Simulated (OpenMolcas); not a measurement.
# triplet CH5BFNO at 4 levels

We compute a comparison of 4 runs (UBLYP/cc-pVDZ, UM06-2X/cc-pVDZ, UM06-L/cc-pVDZ, UPBE0/cc-pVDZ) of triplet CH5BFNO. 

The results are computed with OpenMolcas 26.06.

1 further run of the same task is left out (set aside as unsound or not needed).

## (1) Starting point

CH5BFNO: 10 atoms, total charge 0, spin state triplet. SMILES of the parent species: `COB(N)F`. The coordinates come from a PBE0-D4/def2-TZVP relaxation. This is one conformer, not always the lowest. That shape belongs to the parent species and isn't relaxed for this state.

Bond lengths: C1–O2 1.405 Å, O2–B3 1.359 Å, B3–N4 1.405 Å, B3–F5 1.338 Å, C1–H6 1.096 Å, C1–H7 1.096 Å, C1–H8 1.090 Å, N4–H9 1.003 Å, N4–H10 1.004 Å. Some angles: C1–O2–B3 120.8°, O2–B3–N4 125.0°, O2–B3–F5 116.2°, N4–B3–F5 118.8°, O2–C1–H6 111.5°, O2–C1–H7 111.5°, O2–C1–H8 108.0°, B3–N4–H9 124.2°, B3–N4–H10 121.4°, H6–C1–H7 109.0°.

## (2) A single-point energy at UBLYP/cc-pVDZ (run 1)

File job.input:

```
* CH5BFNO Kohn-Sham DFT
>>> EXPORT MOLCAS_PRINT=2
&GATEWAY
BasLib=$CurrDir
Coord
10
angstrom
C       -1.333500       0.263000      -0.477800
O       -0.091800       0.111300      -1.118500
B        1.035100      -0.141800      -0.402100
N        1.089100      -0.275300       0.995100
F        2.166400      -0.269400      -1.105200
H       -1.324800       1.107400       0.220800
H       -1.619300      -0.645300       0.064900
H       -2.085400       0.457300      -1.242600
H        0.293200      -0.194900       1.599400
H        1.953900      -0.463200       1.468800
Basis=cc-pVDZ
Group=NoSym
&SEWARD
GridInput
Grid=UltraFine
End of Grid
&SCF
UHF
Spin=3
KSDFT=BLYP
Thresholds=1e-10 1e-07 1e-07 1e-05
PrOrbitals=1 1
```

The basis set cc-pVDZ is read from a file made from the Basis Set Exchange's data (not shown).

Launch:

```console
$ export MOLCAS_MEM=1860
$ pymolcas job.input > job.log
```

The program printed:

```text
--- Start Module: gateway ---
[...]
--- Stop Module: gateway /rc=_RC_ALL_IS_WELL_ ---
--- Start Module: seward ---
[...]
      Basis functions           95
--- Stop Module: seward /rc=_RC_ALL_IS_WELL_ ---
[...]
--- Start Module: scf ---
[...]
       Convergence after  30 Iterations
[...]
::    Total KS-DFT energy                            -295.6041065002
[...]
      Total spin, S                                     1.0016710115
[...]
      Total electronic charge=   40.000000
      Total            charge=   -0.000000
[...]
      Dipole Moment (debye):
      Origin of the operator (angstrom)=    0.6169   -0.0692   -0.4281
                   X= -1.2957E+00               Y=  2.3844E-01               Z= -2.5467E-01           Total=  1.3418E+00
      Quadrupole Moment (debye*angstrom):
[...]
--- Stop Module: scf /rc=_RC_ALL_IS_WELL_ ---
[...]
```

Wall time 2.4 min (1 thread of AMD EPYC 7R43 (Zen 3), shared host); peak memory 0.52 GiB.

## (3) A single-point energy at UM06-2X/cc-pVDZ (run 2)

File mol.xyz:

```xyz
10

C     -1.333500     0.263000    -0.477800
O     -0.091800     0.111300    -1.118500
B      1.035100    -0.141800    -0.402100
N      1.089100    -0.275300     0.995100
F      2.166400    -0.269400    -1.105200
H     -1.324800     1.107400     0.220800
H     -1.619300    -0.645300     0.064900
H     -2.085400     0.457300    -1.242600
H      0.293200    -0.194900     1.599400
H      1.953900    -0.463200     1.468800
```

File job.inp:

```
&GATEWAY
  BasLib
  $CurrDir
  Coord
  mol.xyz
  Basis
  cc-pVDZ
  Group
  NoSym

&SEWARD
  GridInput
  Grid=UltraFine
  End of Grid

&SCF
  UHF
  Spin
  3
  KSDFT
  M062X
  Thresholds
  1e-10 1e-07 1e-07 1e-05
  PrOrbitals
  0
```

The basis set cc-pVDZ is read from a file made from the Basis Set Exchange's data (not shown).

Launch:

```console
$ export MOLCAS_MEM=1860
$ pymolcas job.inp > job.log
```

The program printed:

```text
--- Start Module: gateway ---
[...]
--- Stop Module: gateway /rc=_RC_ALL_IS_WELL_ ---
--- Start Module: seward ---
[...]
      Basis functions           95
--- Stop Module: seward /rc=_RC_ALL_IS_WELL_ ---
[...]
--- Start Module: scf ---
[...]
       Convergence after  26 Iterations
[...]
::    Total KS-DFT energy                            -295.5596436429
[...]
      Total spin, S                                     1.0019706647
[...]
      Total electronic charge=   40.000000
      Total            charge=   -0.000000
[...]
      Dipole Moment (debye):
      Origin of the operator (angstrom)=    0.6169   -0.0692   -0.4281
                   X= -1.7486E+00               Y=  3.2372E-01               Z= -3.4084E-01           Total=  1.8107E+00
      Quadrupole Moment (debye*angstrom):
[...]
--- Stop Module: scf /rc=_RC_ALL_IS_WELL_ ---
[...]
```

Wall time 3.6 min (1 thread of AMD EPYC 7R43 (Zen 3), shared host); peak memory 0.51 GiB.

## (4) A single-point energy at UM06-L/cc-pVDZ (run 3)

File calc.inp:

```
* CH5BFNO Kohn-Sham DFT
>>> EXPORT MOLCAS_PRINT=2

&gateway
  baslib = $CurrDir
  coord
  10
  angstrom
  C       -1.333500       0.263000      -0.477800
  O       -0.091800       0.111300      -1.118500
  B        1.035100      -0.141800      -0.402100
  N        1.089100      -0.275300       0.995100
  F        2.166400      -0.269400      -1.105200
  H       -1.324800       1.107400       0.220800
  H       -1.619300      -0.645300       0.064900
  H       -2.085400       0.457300      -1.242600
  H        0.293200      -0.194900       1.599400
  H        1.953900      -0.463200       1.468800
  basis = cc-pVDZ
  group = NoSym

&seward
  gridinput
  Grid=UltraFine
  End of Grid

&scf
  uhf
  spin = 3
  ksdft = M06L
  thresholds = 1e-10 1e-07 1e-07 1e-05
  prorbitals = 1 1
```

The basis set cc-pVDZ is read from a file made from the Basis Set Exchange's data (not shown).

Launch:

```console
$ export MOLCAS_MEM=1860
$ pymolcas calc.inp > calc.log
```

The program printed:

```text
--- Start Module: gateway ---
[...]
--- Stop Module: gateway /rc=_RC_ALL_IS_WELL_ ---
--- Start Module: seward ---
[...]
      Basis functions           95
--- Stop Module: seward /rc=_RC_ALL_IS_WELL_ ---
[...]
--- Start Module: scf ---
[...]
       Convergence after  30 Iterations
[...]
::    Total KS-DFT energy                            -295.6306090175
[...]
      Total spin, S                                     1.0024816078
[...]
      Total electronic charge=   40.000000
      Total            charge=   -0.000000
[...]
      Dipole Moment (debye):
      Origin of the operator (angstrom)=    0.6169   -0.0692   -0.4281
                   X= -1.5956E+00               Y=  3.2389E-01               Z= -6.4152E-01           Total=  1.7499E+00
      Quadrupole Moment (debye*angstrom):
[...]
--- Stop Module: scf /rc=_RC_ALL_IS_WELL_ ---
[...]
```

Run time: 3.9 min. Hardware: 1 thread of AMD EPYC 7R43 (Zen 3), shared host; peak memory 0.52 GiB.

## (5) A single-point energy at UPBE0/cc-pVDZ (run 4)

File job.input:

```
* CH5BFNO Kohn-Sham DFT

&gateway
 baslib=$CurrDir
 coord
 10
 angstrom
 C       -1.333500       0.263000      -0.477800
 O       -0.091800       0.111300      -1.118500
 B        1.035100      -0.141800      -0.402100
 N        1.089100      -0.275300       0.995100
 F        2.166400      -0.269400      -1.105200
 H       -1.324800       1.107400       0.220800
 H       -1.619300      -0.645300       0.064900
 H       -2.085400       0.457300      -1.242600
 H        0.293200      -0.194900       1.599400
 H        1.953900      -0.463200       1.468800
 basis=cc-pVDZ
 group=NoSym

&seward
 gridinput
 Grid=UltraFine
 End of Grid

&scf
 uhf
 spin=3
 ksdft=PBE0
 thresholds=1e-10 1e-07 1e-07 1e-05
 prorbitals=1 1
```

The basis set cc-pVDZ is read from a file made from the Basis Set Exchange's data (not shown).

Launch:

```console
$ export MOLCAS_MEM=1860
$ pymolcas job.input > job.log
```

The program printed:

```text
--- Start Module: gateway ---
[...]
--- Stop Module: gateway /rc=_RC_ALL_IS_WELL_ ---
--- Start Module: seward ---
[...]
      Basis functions           95
--- Stop Module: seward /rc=_RC_ALL_IS_WELL_ ---
[...]
--- Start Module: scf ---
[...]
       Convergence after  28 Iterations
[...]
::    Total KS-DFT energy                            -295.3547686512
[...]
      Total spin, S                                     1.0023314576
[...]
      Total electronic charge=   40.000000
      Total            charge=   -0.000000
[...]
      Dipole Moment (debye):
      Origin of the operator (angstrom)=    0.6169   -0.0692   -0.4281
                   X= -1.3629E+00               Y=  2.5894E-01               Z= -3.4663E-01           Total=  1.4299E+00
      Quadrupole Moment (debye*angstrom):
[...]
--- Stop Module: scf /rc=_RC_ALL_IS_WELL_ ---
[...]
```

Wall time 2.7 min (1 thread of AMD EPYC 7R43 (Zen 3), shared host); peak memory 0.52 GiB.

## (6) Overview of the runs

| run | level | energy (Eh) | dipole moment (D) | HOMO energy (eV) | ⟨S²⟩ | wall time |
| --- | --- | --- | --- | --- | --- | --- |
| 1 | UBLYP/cc-pVDZ | -295.604107 | 1.34 | -0.25 | 2.005 | 2.4 min |
| 2 | UM06-2X/cc-pVDZ | -295.559644 | 1.81 | -2.07 | 2.006 | 3.6 min |
| 3 | UM06-L/cc-pVDZ | -295.630609 | 1.75 | -0.20 | 2.007 | 3.9 min |
| 4 | UPBE0/cc-pVDZ | -295.354769 | 1.43 | -1.17 | 2.007 | 2.7 min |

## (7) Results

```
                                 quantity          value
                      run 4: total energy  -295.35477 Eh
                     run 4: dipole moment         1.43 D
run 4: HOMO energy (highest over α and β)       -1.17 eV
                              run 4: ⟨S²⟩          2.007
```

What this shows: The dipole moment (its size) runs from 1.34 D (UBLYP/cc-pVDZ) to 1.81 D (UM06-2X/cc-pVDZ). Totals of different functionals can't be ranked against each other. All runs together took 13 min, the longest 3.9 min.
